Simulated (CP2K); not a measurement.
# CH2BBrFN (SMILES C=NB(F)Br): GFN2-xTB

Aim: the energy change on altering one bond length of CH2BBrFN at GFN2-xTB, from 2 runs. 

The results are computed with CP2K 2026.2.

1 further run of the same task is left out (set aside as unsound or not needed).

### 1 The structure to begin with

CH2BBrFN: 7 atoms, total charge 0, spin state singlet. As SMILES, `C=NB(F)Br`. The coordinates come from a GFN2-xTB relaxation. This is one conformer, not always the lowest.

Bond lengths: C1–N2 1.239 Å, N2–B3 1.352 Å, B3–F4 1.326 Å, B3–Br5 1.895 Å, C1–H6 1.088 Å, C1–H7 1.087 Å. Angles: C1–N2–B3 175.1°, N2–B3–F4 121.5°, N2–B3–Br5 119.8°, F4–B3–Br5 118.7°, N2–C1–H6 121.3°, N2–C1–H7 121.3°, H6–C1–H7 117.4°.

### 2 Energy and forces at GFN2-xTB

molecule.pdb

```
HETATM    1 C    MOL A   1       0.011  -0.338   1.315  1.00  0.00           C
HETATM    2 N    MOL A   1       0.099  -0.112   0.100  1.00  0.00           N
HETATM    3 B    MOL A   1       0.105   0.205  -1.214  1.00  0.00           B
HETATM    4 F    MOL A   1       0.945  -0.372  -2.063  1.00  0.00           F
HETATM    5 Br   MOL A   1      -1.108   1.502  -1.874  1.00  0.00          BR
HETATM    6 H    MOL A   1       0.598   0.225   2.038  1.00  0.00           H
HETATM    7 H    MOL A   1      -0.651  -1.110   1.700  1.00  0.00           H
END
```

run.inp

```
&GLOBAL
 PROJECT_NAME run
 RUN_TYPE ENERGY_FORCE
 PRINT_LEVEL MEDIUM
&END GLOBAL

&FORCE_EVAL
 METHOD QUICKSTEP
 &DFT
  CHARGE 0
  MULTIPLICITY 1
  &QS
   METHOD XTB
   EPS_DEFAULT 1.0E-10
   &XTB
    GFN_TYPE TBLITE
    &TBLITE
     METHOD GFN2
    &END TBLITE
    CHECK_ATOMIC_CHARGES F
   &END XTB
  &END QS
  &POISSON
   PERIODIC NONE
   POISSON_SOLVER ANALYTIC
  &END POISSON
  &SCF
   SCF_GUESS ATOMIC
   EPS_SCF 1.0E-06
   MAX_SCF 150
   ADDED_MOS 8
   &DIAGONALIZATION
    ALGORITHM STANDARD
   &END DIAGONALIZATION
   &MIXING
    METHOD DIRECT_P_MIXING
    ALPHA 0.4
   &END MIXING
   &SMEAR ON
    METHOD FERMI_DIRAC
    ELECTRONIC_TEMPERATURE [K] 300
   &END SMEAR
  &END SCF
  &PRINT
   &MOMENTS
    PERIODIC F
    REFERENCE COM
    MAX_MOMENT 1
   &END MOMENTS
   &MO ON
    ENERGIES T
    OCCUPATION_NUMBERS T
    NDIGITS 6
    &EACH
     QS_SCF 0
    &END EACH
    ADD_LAST NUMERIC
   &END MO
   &HIRSHFELD OFF
   &END HIRSHFELD
  &END PRINT
 &END DFT
 &SUBSYS
  &CELL
   ABC [angstrom] 12.1 12.6 14.1
   PERIODIC NONE
  &END CELL
  &TOPOLOGY
   COORD_FILE_NAME molecule.pdb
   COORD_FILE_FORMAT PDB
   CONN_FILE_FORMAT OFF
   &CENTER_COORDINATES
   &END CENTER_COORDINATES
  &END TOPOLOGY
 &END SUBSYS
 &PRINT
  &FORCES ON
  &END FORCES
 &END PRINT
&END FORCE_EVAL
```

Launch:

```
$ OMP_NUM_THREADS=1 cp2k.psmp -i run.inp > run.out 2>&1
```

What it wrote:

```text
CP2K| version string:                                       CP2K version 2026.2
[...]
 GLOBAL| Method name                                                        CP2K
[...]
 GLOBAL| Run type                                                   ENERGY_FORCE
[...]
                             - Atoms:                                          7
[...]
                             - Spherical basis functions:                     27
[...]
 Number of electrons:                                                         28
[...]
  *** SCF run converged in    18 steps ***
[...]
  Fermi energy:                                                -0.34410659756739
[...]
 TB_DIPOLE| Moment [Debye]         -0.06303021      -0.83898517       3.60215134
 TB_DIPOLE| Derivative [a.u.]       0.00000000       0.00000000       0.00000000
[...]
 ENERGY| Total FORCE_EVAL ( QS ) energy [hartree]            -16.207321812549043
 FORCES| Atomic forces [hartree/bohr]
 FORCES|   Atom     x               y               z               |f|
 FORCES|      1  2.20118396E-04  4.51644127E-04  7.23313812E-05   5.07608465E-04
 FORCES|      2 -1.69597994E-05 -5.90621592E-05 -4.11429990E-05   7.39507932E-05
 FORCES|      3 -1.88927310E-05 -1.08820677E-04  1.43751410E-04   1.81282494E-04
 FORCES|      4  1.67159254E-06  7.20198157E-05 -5.00719250E-05   8.77316690E-05
 FORCES|      5  3.61040640E-05 -5.29630370E-06 -8.99317583E-07   3.65015485E-05
 FORCES|      6  6.66960448E-05  1.83754123E-05 -1.29333840E-04   1.46673993E-04
 FORCES|      7 -2.88737567E-04 -3.68860215E-04  5.36529023E-06   4.68461340E-04
 FORCES| Sum     1.19695920E-16 -3.30139562E-17  2.77691281E-17
 FORCES| Total atomic force                                       1.27232696E-16
[...]
```

Run time: 1.8 s. Hardware: 1 thread of Intel Xeon Platinum 8488C (Sapphire Rapids), shared host; peak memory 0.19 GiB.

### 3 The distorted shape

molecule.pdb

```
HETATM    1 C    MOL A   1      -0.047  -0.394   1.242  1.00  0.00           C
HETATM    2 N    MOL A   1       0.040  -0.168   0.027  1.00  0.00           N
HETATM    3 B    MOL A   1       0.047   0.149  -1.286  1.00  0.00           B
HETATM    4 F    MOL A   1       0.886  -0.429  -2.136  1.00  0.00           F
HETATM    5 Br   MOL A   1      -1.167   1.446  -1.947  1.00  0.00          BR
HETATM    6 H    MOL A   1       0.598   0.225   2.038  1.00  0.00           H
HETATM    7 H    MOL A   1      -0.709  -1.166   1.627  1.00  0.00           H
END
```

run.inp

```
&GLOBAL
   PROJECT run
   RUN_TYPE ENERGY_FORCE
   PRINT_LEVEL MEDIUM
&END GLOBAL

&FORCE_EVAL
   METHOD QUICKSTEP
   &DFT
      # Quickstep
      &QS
         METHOD XTB
         EPS_DEFAULT 1.0E-10
         &XTB
            GFN_TYPE TBLITE
            &TBLITE
               METHOD GFN2
            &END TBLITE
            CHECK_ATOMIC_CHARGES F
         &END XTB
      &END QS
      # cluster boundary conditions
      &POISSON
         PERIODIC NONE
         POISSON_SOLVER ANALYTIC
      &END POISSON
      &SCF
         SCF_GUESS ATOMIC
         EPS_SCF 1.0E-06
         MAX_SCF 150
         ADDED_MOS 8
         &DIAGONALIZATION
            ALGORITHM STANDARD
         &END DIAGONALIZATION
         &MIXING
            METHOD DIRECT_P_MIXING
            ALPHA 0.4
         &END MIXING
         &SMEAR ON
            METHOD FERMI_DIRAC
            ELECTRONIC_TEMPERATURE [K] 300
         &END SMEAR
      &END SCF
      &PRINT
         &MOMENTS
            PERIODIC F
            REFERENCE COM
            MAX_MOMENT 1
         &END MOMENTS
         &MO ON
            ENERGIES T
            OCCUPATION_NUMBERS T
            NDIGITS 6
            &EACH
               QS_SCF 0
            &END EACH
            ADD_LAST NUMERIC
         &END MO
         &HIRSHFELD OFF
         &END HIRSHFELD
      &END PRINT
   &END DFT
   # structure
   &SUBSYS
      # box in angstrom
      &CELL
         ABC 12.1 12.6 14.2
         PERIODIC NONE
      &END CELL
      &TOPOLOGY
         COORD_FILE_NAME molecule.pdb
         COORD_FILE_FORMAT PDB
         CONN_FILE_FORMAT OFF
         &CENTER_COORDINATES
         &END CENTER_COORDINATES
      &END TOPOLOGY
   &END SUBSYS
   &PRINT
      &FORCES ON
      &END FORCES
   &END PRINT
&END FORCE_EVAL
```

Launch:

```
$ OMP_NUM_THREADS=1 cp2k.psmp run.inp > run.out
```

What it wrote:

```text
CP2K| version string:                                       CP2K version 2026.2
[...]
 GLOBAL| Method name                                                        CP2K
[...]
 GLOBAL| Run type                                                   ENERGY_FORCE
[...]
                             - Atoms:                                          7
[...]
                             - Spherical basis functions:                     27
[...]
 Number of electrons:                                                         28
[...]
  *** SCF run converged in    17 steps ***
[...]
  Fermi energy:                                                -0.34344852236160
[...]
 TB_DIPOLE| Moment [Debye]         -0.09405250      -0.86186302       3.53113891
 TB_DIPOLE| Derivative [a.u.]       0.00000000       0.00000000       0.00000000
[...]
 ENERGY| Total FORCE_EVAL ( QS ) energy [hartree]            -16.202057005921954
 FORCES| Atomic forces [hartree/bohr]
 FORCES|   Atom     x               y               z               |f|
 FORCES|      1  2.16067801E-02  2.14701242E-02  2.19659092E-02   3.75542321E-02
 FORCES|      2  7.64498228E-04 -6.27087406E-04  8.57512935E-03   8.63194877E-03
 FORCES|      3  3.39826906E-04  8.62738049E-04 -1.88945505E-03   2.10471843E-03
 FORCES|      4 -4.13898238E-04  2.26585606E-04  3.38440401E-04   5.80684676E-04
 FORCES|      5  2.53854302E-04 -3.15144907E-04  4.91286117E-05   4.07641925E-04
 FORCES|      6 -2.43730512E-02 -2.33788195E-02 -3.05676486E-02   4.55521236E-02
 FORCES|      7  1.82198988E-03  1.76160401E-03  1.52849605E-03   2.95959389E-03
 FORCES| Sum    -2.94902991E-17 -1.38994719E-16  3.03576608E-17
 FORCES| Total atomic force                                       1.45295551E-16
[...]
```

Run time: 1.8 s. Hardware: 1 thread of Intel Xeon Platinum 8488C (Sapphire Rapids), shared host; peak memory 0.19 GiB.

### 4 Results

At GFN2-xTB:

| quantity | value |
| --- | --- |
| first shape: total energy | -16.20732 Eh |
| first shape: dipole moment (from atomic charges alone) | 3.70 D |
| first shape: HOMO energy | -11.36 eV |
| first shape: LUMO energy | -8.47 eV |
| first shape: HOMO–LUMO gap | 2.90 eV |
| first shape: largest force on an atom | 0.026 eV/Å |
| distorted shape: total energy | -16.20206 Eh |
| distorted shape: dipole moment (from atomic charges alone) | 3.64 D |
| distorted shape: HOMO energy | -11.38 eV |
| distorted shape: LUMO energy | -8.45 eV |
| distorted shape: HOMO–LUMO gap | 2.93 eV |
| distorted shape: largest force on an atom | 2.342 eV/Å |
| energy change with the C1–H6 bond stretched from 1.088 to 1.197 Å | 0.143 eV |

In words: With the C1–H6 bond stretched from 1.088 to 1.197 Å the energy rises by 0.14 eV (3.3 kcal/mol). The dipole (first shape) comes from point charges on the atoms alone, without atomic dipoles, so it is partial. The dipole (distorted shape) comes from point charges on the atoms alone, without atomic dipoles, so it is partial.
